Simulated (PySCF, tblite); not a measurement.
# C6H11F: deprotonation, NMR shifts, part 3 of 4

tblite 0.8.0 and PySCF 2.14.0. Atoms count from 0. Earlier steps stand in the parts before.

## (16) Single point (C₆H₁₀F−, [CH2-]C/C(F)=C/CC): wB97X-D3(BJ)/ma-def2-SVP

Geometry: GFN2-xTB.

What the job is given:

```
{"job": {"kind": "sp", "xc": "wB97X", "basis": "ma-def2-SVP", "d3": "d3bj", "grid": 2}, "charge": -1, "multiplicity": 1}
C     -2.309559     0.809983    -0.112143
C     -1.786948    -0.448028     0.595283
C     -0.494454    -0.930879     0.008327
C      0.730477    -0.726317     0.548897
F      0.768190    -0.282702     1.865388
C      2.059648    -0.756380    -0.101719
C      2.300786     0.675277    -0.541389
H     -3.237009     1.167630     0.341338
H     -2.496229     0.601352    -1.165154
H     -1.562944     1.598382    -0.051305
H     -2.555449    -1.231864     0.524772
H     -1.639530    -0.219925     1.653961
H     -0.530287    -1.305684    -1.005240
H      2.044414    -1.439115    -0.959212
H      2.832733    -1.086451     0.603366
H      1.506519     0.997000    -1.239735
H      2.274510     1.356713     0.327224
```

The log of the run:

```text
coarse grid: 13808 points
cycle   1  E = -334.1696220785  dE =  8.524e-01  |g| = 6.218e-01  |ddm| = 4.798e+00
cycle   2  E = -334.1943934557  dE = -2.477e-02  |g| = 6.128e-01  |ddm| = 5.442e+00
cycle   3  E = -334.2766138227  dE = -8.222e-02  |g| = 5.856e-02  |ddm| = 3.301e+00
cycle   4  E = -334.2776777657  dE = -1.064e-03  |g| = 2.930e-02  |ddm| = 3.777e-01
cycle   5  E = -334.2779925661  dE = -3.148e-04  |g| = 9.752e-03  |ddm| = 3.593e-01
cycle   6  E = -334.2780527284  dE = -6.016e-05  |g| = 4.030e-03  |ddm| = 2.965e-01
cycle   7  E = -334.2780722732  dE = -1.954e-05  |g| = 1.676e-03  |ddm| = 2.633e-01
cycle   8  E = -334.2780790160  dE = -6.743e-06  |g| = 5.300e-04  |ddm| = 2.477e-01
final grid: 132576 points
cycle   9  E = -334.3222083646  dE = -2.249e-05  |g| = 3.166e-03  |ddm| = 8.273e-02
cycle  10  E = -334.3222094202  dE = -1.056e-06  |g| = 2.752e-03  |ddm| = 2.031e-02
cycle  11  E = -334.3222108024  dE = -1.382e-06  |g| = 3.804e-04  |ddm| = 1.414e-02
cycle  12  E = -334.3222108570  dE = -5.465e-08  |g| = 2.034e-04  |ddm| = 1.131e-02
cycle  13  E = -334.3222108789  dE = -2.187e-08  |g| = 4.887e-05  |ddm| = 7.682e-03
cycle  14  E = -334.3222108853  dE = -6.367e-09  |g| = 2.375e-05  |ddm| = 7.356e-03
converged SCF energy = -334.3222108853
```

Run time: 20 s. Hardware: 1 thread of Intel Xeon at 2.70GHz, shared host; peak memory 0.7 GiB.

## (17) Single point (C₆H₁₀F−, [CH2-]C/C(F)=C/CC): wB97X-D3(BJ)/ma-def2-SVP in benzonitrile

Geometry: GFN2-xTB.

The job, as its differences from that of step 16:

```diff
@@ -1,2 +1,2 @@
-{"job": {"kind": "sp", "xc": "wB97X", "basis": "ma-def2-SVP", "d3": "d3bj", "grid": 2}, "charge": -1, "multiplicity": 1}
+{"job": {"kind": "sp", "xc": "wB97X", "basis": "ma-def2-SVP", "d3": "d3bj", "grid": 2, "solvent": "benzonitrile"}, "charge": -1, "multiplicity": 1}
 C     -2.309559     0.809983    -0.112143
```

The log of the run:

```text
final grid: 132576 points
cycle   1  E = -334.4168001759  dE = -5.330e-03  |g| = 4.397e-02  |ddm| = 3.465e+00
cycle   2  E = -334.4177446043  dE = -9.444e-04  |g| = 3.229e-02  |ddm| = 7.607e-01
cycle   3  E = -334.4181576530  dE = -4.130e-04  |g| = 1.085e-02  |ddm| = 2.042e-01
cycle   4  E = -334.4183458687  dE = -1.882e-04  |g| = 3.539e-03  |ddm| = 3.111e-01
cycle   5  E = -334.4183677944  dE = -2.193e-05  |g| = 2.173e-03  |ddm| = 4.762e-02
cycle   6  E = -334.4183728041  dE = -5.010e-06  |g| = 5.450e-04  |ddm| = 2.055e-02
cycle   7  E = -334.4183732130  dE = -4.088e-07  |g| = 1.925e-04  |ddm| = 1.378e-02
cycle   8  E = -334.4183732587  dE = -4.570e-08  |g| = 7.262e-05  |ddm| = 5.115e-03
cycle   9  E = -334.4183732669  dE = -8.271e-09  |g| = 2.852e-05  |ddm| = 2.188e-03
converged SCF energy = -334.4183732669
```

It took 27 s on 1 thread of Intel Xeon at 2.70GHz, shared host; peak memory 0.84 GiB.

## (18) Optimising the geometry with GFN2-xTB

This step treats C6H10F−, `[CH2-]C/C=C(\F)CC`.

What the job is given:

```
{"job": {"kind": "relax", "xc": "GFN2-xTB", "basis": "xTB"}, "charge": -1, "multiplicity": 1}
C     -2.722700     0.547700    -0.246000
C     -1.898500    -0.372200     0.594300
C     -0.550200    -0.654700    -0.031000
C      0.613700    -0.399000     0.486900
F      0.690000     0.092500     1.778300
C      1.952100    -0.632100    -0.111900
C      2.641900     0.709900    -0.430200
H     -2.900200     0.128000    -1.218100
H     -2.226800     1.502600    -0.371500
H     -2.428500    -1.331100     0.754100
H     -1.737400     0.055600     1.595900
H     -0.605400    -1.056200    -1.035600
H      1.840900    -1.219800    -0.994800
H      2.588100    -1.189900     0.596600
H      2.056100     1.274600    -1.155300
H      2.715900     1.309100     0.503000
H      3.641000     0.541200    -0.811100
```

The log of the run:

```text
step      E/eV     max force
  0    -618.96635    3.363
  1    -619.05372    2.341
  2    -619.10626    0.452
  3    -619.11738    0.311
  4    -619.12644    0.304
  5    -619.13407    0.237
  6    -619.14033    0.212
  7    -619.14751    0.229
  8    -619.15580    0.240
  9    -619.16469    0.228
 10    -619.17274    0.232
 11    -619.17942    0.216
 12    -619.18538    0.188
 13    -619.19114    0.197
 14    -619.19655    0.188
 15    -619.20168    0.191
 16    -619.20652    0.194
 17    -619.21093    0.162
 18    -619.21477    0.162
 19    -619.21805    0.119
 20    -619.22120    0.164
 21    -619.22433    0.145
 22    -619.22721    0.158
 23    -619.22998    0.160
 24    -619.23318    0.168
 25    -619.23693    0.194
 26    -619.24067    0.159
 27    -619.24363    0.124
 28    -619.24586    0.122
 29    -619.24806    0.145
 30    -619.25022    0.126
 31    -619.25183    0.102
 32    -619.25305    0.075
 33    -619.25442    0.120
 34    -619.25633    0.141
 35    -619.25874    0.122
 36    -619.26112    0.130
 37    -619.26301    0.110
 38    -619.26456    0.103
 39    -619.26613    0.092
 40    -619.26755    0.078
 41    -619.26853    0.071
 42    -619.26914    0.061
 43    -619.26964    0.056
 44    -619.27015    0.074
 45    -619.27066    0.058
 46    -619.27119    0.063
 47    -619.27172    0.072
 48    -619.27230    0.084
 49    -619.27294    0.075
 50    -619.27358    0.053
 51    -619.27414    0.054
 52    -619.27461    0.059
 53    -619.27503    0.061
 54    -619.27543    0.051
 55    -619.27584    0.050
 56    -619.27625    0.046
 57    -619.27665    0.053
 58    -619.27703    0.049
 59    -619.27745    0.055
 60    -619.27789    0.050
 61    -619.27831    0.047
 62    -619.27865    0.049
 63    -619.27899    0.052
 64    -619.27940    0.064
 65    -619.27994    0.065
 66    -619.28059    0.071
 67    -619.28118    0.064
 68    -619.28160    0.047
 69    -619.28186    0.036
 70    -619.28209    0.038
 71    -619.28240    0.050
 72    -619.28283    0.061
 73    -619.28330    0.049
 74    -619.28365    0.049
 75    -619.28387    0.043
 76    -619.28405    0.032
 77    -619.28428    0.036
 78    -619.28450    0.029
 79    -619.28468    0.030
 80    -619.28480    0.030
 81    -619.28493    0.027
 82    -619.28507    0.026
 83    -619.28520    0.022
 84    -619.28530    0.026
 85    -619.28538    0.024
 86    -619.28551    0.033
 87    -619.28569    0.038
 88    -619.28590    0.035
 89    -619.28611    0.046
 90    -619.28633    0.045
 91    -619.28659    0.040
 92    -619.28689    0.043
 93    -619.28714    0.029
 94    -619.28728    0.033
 95    -619.28739    0.029
 96    -619.28752    0.028
 97    -619.28768    0.033
 98    -619.28785    0.023
 99    -619.28798    0.026
100    -619.28810    0.030
101    -619.28829    0.039
102    -619.28859    0.045
103    -619.28901    0.049
104    -619.28943    0.052
105    -619.28980    0.047
106    -619.29016    0.044
107    -619.29043    0.035
108    -619.29068    0.038
109    -619.29084    0.026
110    -619.29094    0.017
111    -619.29099    0.014
112    -619.29100    0.013
113    -619.29101    0.010
114    -619.29102    0.007
```

Along the way: (not every step is listed)

```
step  energy from step 0 (eV)  largest force (eV/Å)
   0                   0.0000                3.3626
   1                  -0.0874                2.3408
   2                  -0.1399                0.4523
   3                  -0.1510                0.3111
   4                  -0.1601                0.3042
   5                  -0.1677                0.2374
   6                  -0.1740                0.2118
   7                  -0.1812                0.2290
   8                  -0.1894                0.2400
  18                  -0.2484                0.1621
  28                  -0.2795                0.1222
  38                  -0.2982                0.1031
  48                  -0.3059                0.0844
  58                  -0.3107                0.0493
  68                  -0.3152                0.0470
  78                  -0.3181                0.0294
  88                  -0.3195                0.0354
  98                  -0.3215                0.0233
 108                  -0.3243                0.0380
 109                  -0.3245                0.0260
 110                  -0.3246                0.0172
 111                  -0.3246                0.0136
 112                  -0.3247                0.0128
 113                  -0.3247                0.0104
 114                  -0.3247                0.0069
```

Distances of close pairs at the start and the end, largest changes first:

```csv
bond,before (Å),after (Å),change (Å)
C2–C3,1.299,1.354,+0.055
C0–H7,1.074,1.105,+0.031
C5–H12,1.066,1.094,+0.028
C1–C2,1.513,1.486,-0.027
C6–H15,1.111,1.088,-0.023
C3–F4,1.384,1.405,+0.021
C0–H8,1.083,1.101,+0.018
C3–C5,1.485,1.499,+0.014
```

The next job starts from the end point, and lists it.

## (19) Infrared spectrum with GFN2-xTB

What the job is given:

```
{"job": {"kind": "ir", "xc": "GFN2-xTB", "basis": "xTB"}, "charge": -1, "multiplicity": 1}
C     -2.189385     0.772607    -0.305786
C     -1.924543    -0.388151     0.619641
C     -0.613640    -0.885926     0.128563
C      0.612762    -0.675956     0.663254
F      0.728752    -0.189322     1.976336
C      1.930858    -0.633904    -0.049719
C      2.277820     0.774356    -0.555999
H     -2.256860     0.440321    -1.357563
H     -1.393016     1.529854    -0.236408
H     -2.713050    -1.150054     0.537298
H     -1.855433    -0.062647     1.661140
H     -0.613841    -1.302651    -0.873103
H      1.889451    -1.321387    -0.900045
H      2.725875    -0.972717     0.625925
H      1.494779     1.122873    -1.225744
H      2.337577     1.463304     0.284166
H      3.231812     0.785656    -1.088290
```

The log of the run:

```text
mode    cm-1     km/mol
  1      52.5      4.14
  2      90.9     20.72
  3     128.8      9.60
  4     178.6      0.21
  5     216.9      0.50
  6     234.6     24.56
  7     352.0     10.36
  8     363.3     12.96
  9     393.0     65.55
 10     439.7     33.39
 11     536.1      3.62
 12     743.9     24.74
 13     745.4    191.06
 14     805.3     23.27
 15     842.3    289.15
 16     871.4      9.66
 17     969.1     32.15
 18    1001.9     25.62
 19    1043.6      8.53
 20    1059.6      2.70
 21    1081.1     11.92
 22    1128.6      9.32
 23    1165.1     21.55
 24    1234.3     18.24
 25    1252.6      9.63
 26    1257.9     10.65
 27    1304.6     21.67
 28    1316.6     11.13
 29    1392.4      0.34
 30    1474.7      2.60
 31    1485.3     17.98
 32    1501.9      0.10
 33    1510.6      0.93
 34    1520.8     37.41
 35    1621.0    164.73
 36    2771.0    410.46
 37    2820.5    349.73
 38    2841.8    238.24
 39    2905.5    105.51
 40    2939.4    130.33
 41    2940.5     40.47
 42    2954.0    173.95
 43    3010.7    133.37
 44    3026.1     66.78
 45    3034.0     25.63
ZPE 362.228  H(298)-E 388.149  G(298)-E 275.764 kJ/mol  S 376.94 J/(mol K)
```

Which atoms move in the most intense modes:

```
cm⁻¹  km/mol                      atoms
 745   191.1  F4 30 %, C5 15 %, C2 14 %
 842   289.1  H8 37 %, C0 26 %, H7 23 %
1621   164.7           C3 47 %, C2 45 %
2771   410.5                    H7 91 %
2820   349.7                    H8 92 %
2842   238.2                    H9 91 %
2954   173.9                   H16 87 %
3011   133.4                   H11 91 %
```

## (20) Single point (C₆H₁₀F−, [CH2-]C/C=C(\F)CC): wB97X-D3(BJ)/ma-def2-SVP

Geometry: GFN2-xTB.

The job, as its differences from that of step 19:

```diff
@@ -1,2 +1,2 @@
-{"job": {"kind": "ir", "xc": "GFN2-xTB", "basis": "xTB"}, "charge": -1, "multiplicity": 1}
+{"job": {"kind": "sp", "xc": "wB97X", "basis": "ma-def2-SVP", "d3": "d3bj", "grid": 2}, "charge": -1, "multiplicity": 1}
 C     -2.189385     0.772607    -0.305786
```

The log of the run:

```text
coarse grid: 13808 points
cycle   1  E = -334.1527388572  dE =  8.523e-01  |g| = 6.407e-01  |ddm| = 4.707e+00
cycle   2  E = -334.1511551086  dE =  1.584e-03  |g| = 7.196e-01  |ddm| = 6.955e+00
cycle   3  E = -334.2704675943  dE = -1.193e-01  |g| = 6.371e-02  |ddm| = 4.555e+00
cycle   4  E = -334.2718908692  dE = -1.423e-03  |g| = 2.905e-02  |ddm| = 3.913e-01
cycle   5  E = -334.2722599727  dE = -3.691e-04  |g| = 7.576e-03  |ddm| = 4.217e-01
cycle   6  E = -334.2723148934  dE = -5.492e-05  |g| = 3.225e-03  |ddm| = 3.722e-01
cycle   7  E = -334.2723283463  dE = -1.345e-05  |g| = 1.939e-03  |ddm| = 2.843e-01
cycle   8  E = -334.2723318398  dE = -3.493e-06  |g| = 5.799e-04  |ddm| = 1.591e-01
final grid: 132576 points
cycle   9  E = -334.3166672236  dE = -2.340e-05  |g| = 3.114e-03  |ddm| = 1.061e-01
cycle  10  E = -334.3166683241  dE = -1.100e-06  |g| = 2.682e-03  |ddm| = 2.221e-02
cycle  11  E = -334.3166696363  dE = -1.312e-06  |g| = 3.845e-04  |ddm| = 1.540e-02
cycle  12  E = -334.3166696911  dE = -5.480e-08  |g| = 2.049e-04  |ddm| = 1.008e-02
cycle  13  E = -334.3166697134  dE = -2.235e-08  |g| = 4.916e-05  |ddm| = 6.221e-03
cycle  14  E = -334.3166697202  dE = -6.786e-09  |g| = 2.422e-05  |ddm| = 5.273e-03
converged SCF energy = -334.3166697202
```

Run time: 22 s. Hardware: 1 thread of Intel Xeon at 2.70GHz, shared host; peak memory 0.68 GiB.

## (21) Single point (C6H10F−, [CH2-]C/C=C(\F)CC): wB97X-D3(BJ)/ma-def2-SVP in benzonitrile

Geometry: GFN2-xTB.

The job, as its differences from that of step 20:

```diff
@@ -1,2 +1,2 @@
-{"job": {"kind": "sp", "xc": "wB97X", "basis": "ma-def2-SVP", "d3": "d3bj", "grid": 2}, "charge": -1, "multiplicity": 1}
+{"job": {"kind": "sp", "xc": "wB97X", "basis": "ma-def2-SVP", "d3": "d3bj", "grid": 2, "solvent": "benzonitrile"}, "charge": -1, "multiplicity": 1}
 C     -2.189385     0.772607    -0.305786
```

The log of the run:

```text
final grid: 132576 points
cycle   1  E = -334.4118489475  dE = -5.536e-03  |g| = 4.523e-02  |ddm| = 3.611e+00
cycle   2  E = -334.4128170823  dE = -9.681e-04  |g| = 3.395e-02  |ddm| = 8.175e-01
cycle   3  E = -334.4132637345  dE = -4.467e-04  |g| = 1.132e-02  |ddm| = 2.104e-01
cycle   4  E = -334.4134623987  dE = -1.987e-04  |g| = 4.051e-03  |ddm| = 3.214e-01
cycle   5  E = -334.4134901150  dE = -2.772e-05  |g| = 2.541e-03  |ddm| = 6.254e-02
cycle   6  E = -334.4134969062  dE = -6.791e-06  |g| = 6.405e-04  |ddm| = 2.751e-02
cycle   7  E = -334.4134975507  dE = -6.445e-07  |g| = 2.531e-04  |ddm| = 1.801e-02
cycle   8  E = -334.4134975976  dE = -4.688e-08  |g| = 9.883e-05  |ddm| = 5.303e-03
cycle   9  E = -334.4134976095  dE = -1.186e-08  |g| = 5.351e-05  |ddm| = 2.456e-03
cycle  10  E = -334.4134976113  dE = -1.765e-09  |g| = 1.873e-05  |ddm| = 4.993e-04
converged SCF energy = -334.4134976113
```

Run time: 34 s. Hardware: 1 thread of Intel Xeon at 2.70GHz, shared host; peak memory 0.84 GiB.

## (22) Deprotonation: wB97X-D3(BJ)/ma-def2-SVP

This step combines the energies above: geometries from GFN2-xTB, zero-point and thermal terms from GFN2-xTB.

What the job is given:

```
{"job": {"kind": "ac", "level": {"xc": "wB97X", "basis": "ma-def2-SVP", "d3": "d3bj", "solvents": ["benzonitrile"]}}, "charge": 0, "multiplicity": 1}
C     -2.738978     0.553820    -0.240674
C     -1.887802    -0.380851     0.617353
C     -0.567652    -0.647079    -0.034207
C      0.616175    -0.413597     0.507544
F      0.693239     0.096307     1.766966
C      1.963071    -0.630379    -0.103079
C      2.641430     0.704064    -0.419202
H     -3.701431     0.730441     0.233205
H     -2.911661     0.118961    -1.223154
H     -2.235771     1.509410    -0.370313
H     -2.419114    -1.328422     0.748776
H     -1.730513     0.059615     1.602743
H     -0.596971    -1.049439    -1.035429
H      1.852072    -1.222139    -1.011392
H      2.580644    -1.188000     0.605440
H      2.063620     1.257705    -1.155788
H      2.722284     1.307170     0.481976
H      3.639840     0.535050    -0.814075
```

Output (the driver's rows laid out field by field):

```text
deprotonation site by site, wB97X-D3(BJ)/ma-def2-SVP // GFN2-xTB

row 1
  formula                 C6H10F
  charge                  -1
  multiplicity            1
  smiles                  C/C=C(/F)[CH-]CC
  kept                    yes
  pieces                  1
  point_group             C1
  atom                    5
  element                 C
  electronic              1652.55
  enthalpy                1615.69
  free_energy             1581.45
  solution                benzonitrile 1375.51
  share_gas               1.0
  share_solution          benzonitrile 1.0

row 2
  formula                 C6H10F
  charge                  -1
  multiplicity            1
  smiles                  C[CH-]/C=C(\F)CC
  kept                    yes
  pieces                  1
  point_group             C1
  atom                    1
  element                 C
  electronic              1688.44
  enthalpy                1652.22
  free_energy             1618.41
  solution                benzonitrile 1402.68
  share_gas               3.349e-07
  share_solution          benzonitrile 1.738e-05

row 3
  formula                 C6H10F
  charge                  -1
  multiplicity            1
  smiles                  [CH2-]C/C(F)=C/CC
  kept                    yes
  pieces                  1
  point_group             C1
  atom                    6
  element                 C
  electronic              1770.57
  enthalpy                1731.85
  free_energy             1700.51
  solution                benzonitrile 1457.99
  share_gas               1.385e-21
  share_solution          benzonitrile 3.549e-15

row 4
  formula                 C6H10F
  charge                  -1
  multiplicity            1
  smiles                  [CH2-]C/C=C(\F)CC
  kept                    yes
  pieces                  1
  point_group             C1
  atom                    0
  element                 C
  electronic              1785.12
  enthalpy                1746.21
  free_energy             1714.42
  solution                benzonitrile 1470.15
  share_gas               5.066e-24
  share_solution          benzonitrile 2.629e-17
```

Run time: 4.4 min. Hardware: 1 thread of Intel Xeon at 2.70GHz, shared host; peak memory 0.84 GiB.

Energy needed to remove a proton (kJ/mol, gas phase, 298 K for the thermal columns):

```
site            product  electronic  enthalpy  free energy
  C5   C/C=C(/F)[CH-]CC      1652.5    1615.7       1581.5
  C1   C[CH-]/C=C(\F)CC      1688.4    1652.2       1618.4
  C6  [CH2-]C/C(F)=C/CC      1770.6    1731.8       1700.5
  C0  [CH2-]C/C=C(\F)CC      1785.1    1746.2       1714.4
```

Free energies in a continuum (kJ/mol, same sign; the bare proton is left unsolvated, so these are no solution acidities or basicities): benzonitrile: C5 1375.5, C1 1402.7, C6 1458.0, C0 1470.2.

(Continued in part 4 of 4.)
